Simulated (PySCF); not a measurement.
# MP2/ma-def2-SVP run of GeHCl2OF (SMILES [OH][Ge]([F])([Cl])[Cl])

What is the vertical ionisation energy of GeHCl2OF at MP2/ma-def2-SVP? 

The results are computed with PySCF 2.14.0.

**1. The structure to begin with**

GeHCl2OF: 6 atoms, total charge 0, spin state singlet. As SMILES, `[OH][Ge]([F])([Cl])[Cl]`. Geometry: relaxed at PBE0-D4/def2-TZVP. This is one conformer, not always the lowest.

Bond lengths: O1–Ge2 1.741 Å, Ge2–F3 1.716 Å, Ge2–Cl4 2.116 Å, Ge2–Cl5 2.100 Å, O1–H6 0.962 Å. Angles: O1–Ge2–F3 109.6°, O1–Ge2–Cl4 112.3°, O1–Ge2–Cl5 108.0°, F3–Ge2–Cl4 106.2°, F3–Ge2–Cl5 108.4°, Cl4–Ge2–Cl5 112.3°, Ge2–O1–H6 113.0°.

**2. A single-point energy at MP2/ma-def2-SVP**

Contents of input.xyz:

```xyz
6
Cl2FGeHO
O     -0.615400     0.491600     1.191400
Ge     0.197500     0.033600    -0.278000
F      1.721400    -0.658400     0.099100
Cl    -0.869000    -1.440300    -1.358000
Cl     0.521500     1.773100    -1.408100
H     -0.913900    -0.263600     1.707500
```

Contents of input.py:

```python
from pyscf import gto, mp

system = gto.M(
    atom='input.xyz',
    max_memory=1860,
    verbose=3,
    basis='ma-def2-svp',
)

mf = system.RHF()
mf.conv_tol = 1e-10
mf.kernel()
if not mf.converged:
    mf = mf.newton().run(mf.mo_coeff, mf.mo_occ)

pt = mp.MP2(mf, frozen=21).run()
e_final = pt.e_tot
print('E = %.10f Eh' % e_final)
```

The run is started by

```
$ OMP_NUM_THREADS=1 python input.py
```

Log:

```text
converged SCF energy = -3168.71294844564
E(RMP2) = -3169.58294116528  E_corr = -0.86999271964453
E(SCS-RMP2) = -3169.53885137346  E_corr = -0.82590292781679
E = -3169.5829411653 Eh
```

Run time: 4.2 s. Hardware: 1 thread of Arm Neoverse V2, shared host; peak memory 0.41 GiB.

**3. The doublet cation at the same level**

Contents of input.py:

```python
from pyscf import gto, scf, mp

mol = gto.M(
    atom='''
O     -1.162937     0.928989     2.251420
Ge     0.373221     0.063495    -0.525344
F      3.252975    -1.244196     0.187272
Cl    -1.642172    -2.721773    -2.566248
Cl     0.985492     3.350673    -2.660923
H     -1.727021    -0.498132     3.226707
''',
    charge=1,
    verbose=4,
    max_memory=1860,
    unit='bohr',
    spin=1,
    basis='ma-def2-svp',
)

mf = scf.UHF(mol)
mf.conv_tol = 1e-10
mf.kernel()
if not mf.converged:
    mf = mf.newton().run(mf.mo_coeff, mf.mo_occ)

pt = mp.MP2(mf, frozen=21).run()
e_tot = pt.e_tot
print('Final energy', e_tot)
```

The run is started by

```
$ OMP_NUM_THREADS=1 python input.py
```

Log:

```text
PySCF version 2.14.0

[INPUT] num. atoms = 6
[INPUT] num. electrons = 83
[INPUT] charge = 1
[INPUT] spin (= nelec alpha-beta = 2S) = 1
[INPUT] symmetry False subgroup None
[INPUT] Mole.unit = bohr
[INPUT] Symbol           X                Y                Z      unit          X                Y                Z       unit  Magmom
[INPUT]  1 O     -0.615399758136   0.491599807995   1.191400156210 AA   -1.162937000000   0.928989000000   2.251420000000 Bohr   0.0
[INPUT]  2 Ge     0.197500047837   0.033600107007  -0.278000072694 AA    0.373221000000   0.063495000000  -0.525344000000 Bohr   0.0
[INPUT]  3 F      1.721400237692  -0.658400169118   0.099100074643 AA    3.252975000000  -1.244196000000   0.187272000000 Bohr   0.0
[INPUT]  4 Cl    -0.868999998811  -1.440300244897  -1.357999959169 AA   -1.642172000000  -2.721773000000  -2.566248000000 Bohr   0.0
[INPUT]  5 Cl     0.521499907944   1.773099792845  -1.408099811613 AA    0.985492000000   3.350673000000  -2.660923000000 Bohr   0.0
[INPUT]  6 H     -0.913900155980  -0.263600102430   1.707499810716 AA   -1.727021000000  -0.498132000000   3.226707000000 Bohr   0.0

nuclear repulsion = 613.297886970558
number of shells = 52
number of NR pGTOs = 218
number of NR cGTOs = 118
basis = ma-def2-svp
ecp = {}

******** <class 'pyscf.scf.uhf.UHF'> ********
method = UHF
initial guess = minao
damping factor = 0
level_shift factor = 0
DIIS = <class 'pyscf.scf.diis.CDIIS'>
diis_start_cycle = 1
diis_space = 8
diis_damp = 0
SCF conv_tol = 1e-10
SCF conv_tol_grad = None
SCF max_cycles = 50
direct_scf = True
direct_scf_tol = 1e-13
number electrons alpha = 42  beta = 41
Set gradient conv threshold to 1e-05
init E= -3168.38419107722
[... the frontier-level lines of each cycle are left out ...]

[... 127 lines left out ...]
cycle= 33 E= -3168.26100290085  delta_E= -9.26e-09  |g|= 1.93e-05  |ddm|= 0.000627
cycle= 34 E= -3168.2610029106  delta_E= -9.74e-09  |g|= 1.37e-05  |ddm|= 0.000565
cycle= 35 E= -3168.26100291121  delta_E= -6.12e-10  |g|= 7.33e-06  |ddm|= 0.000183
cycle= 36 E= -3168.26100291215  delta_E= -9.45e-10  |g|= 4.85e-06  |ddm|= 0.000135
cycle= 37 E= -3168.2610029127  delta_E= -5.48e-10  |g|= 3.21e-06  |ddm|= 0.000112
cycle= 38 E= -3168.26100291293  delta_E= -2.32e-10  |g|= 2.19e-06  |ddm|= 7.82e-05
cycle= 39 E= -3168.26100291301  delta_E= -8e-11  |g|= 1.5e-06  |ddm|= 4.42e-05
Extra cycle  E= -3168.26100291302  delta_E= -5.46e-12  |g|= 1.31e-06  |ddm|= 4.06e-06
converged SCF energy = -3168.26100291302  <S^2> = 0.81326294  2S+1 = 2.0622928

******** <class 'pyscf.mp.ump2.UMP2'> ********
nocc = (np.int64(21), np.int64(20)), nmo = (97, 97)
frozen orbitals 21
E(UMP2) = -3169.12420123734  E_corr = -0.863198324318529
E(SCS-UMP2) = -3169.07989087532  E_corr = -0.818887962298553
E_corr(same-spin) = -0.250326954096556
E_corr(oppo-spin) = -0.612871370221973
Final energy -3169.1242012373386
```

It took 14 s on 1 thread of Arm Neoverse V2, shared host; peak memory 0.44 GiB.

**4. Results**

At MP2/ma-def2-SVP, 21 core orbitals frozen:

```
                                                                  quantity           value
                                            singlet GeHCl2OF: total energy  -3169.58294 Eh
                    singlet GeHCl2OF: dipole moment (Hartree–Fock density)          1.82 D
                     singlet GeHCl2OF: HOMO energy (Hartree–Fock orbitals)       -13.40 eV
                     singlet GeHCl2OF: LUMO energy (Hartree–Fock orbitals)         1.00 eV
                   singlet GeHCl2OF: HOMO–LUMO gap (Hartree–Fock orbitals)        14.40 eV
            singlet GeHCl2OF: correlation energy (21 core orbitals frozen)      -870.0 mEh
                                              doublet cation: total energy  -3169.12420 Eh
doublet cation: HOMO energy (Hartree–Fock orbitals) (highest over α and β)       -17.66 eV
 doublet cation: LUMO energy (Hartree–Fock orbitals) (lowest over α and β)       -11.16 eV
              doublet cation: correlation energy (21 core orbitals frozen)      -863.2 mEh
                         doublet cation: ⟨S²⟩ of the reference determinant           0.813
                        vertical ionisation energy (to the doublet cation)       12.483 eV
```

The vertical ionisation energy comes to 12.48 eV (288 kcal/mol). Mulliken charges (singlet GeHCl2OF) of the mean-field density run from -0.90 on O1 to +1.38 on Ge2. Mulliken charges (doublet cation) of the mean-field density run from -0.82 on O1 to +1.23 on Ge2.
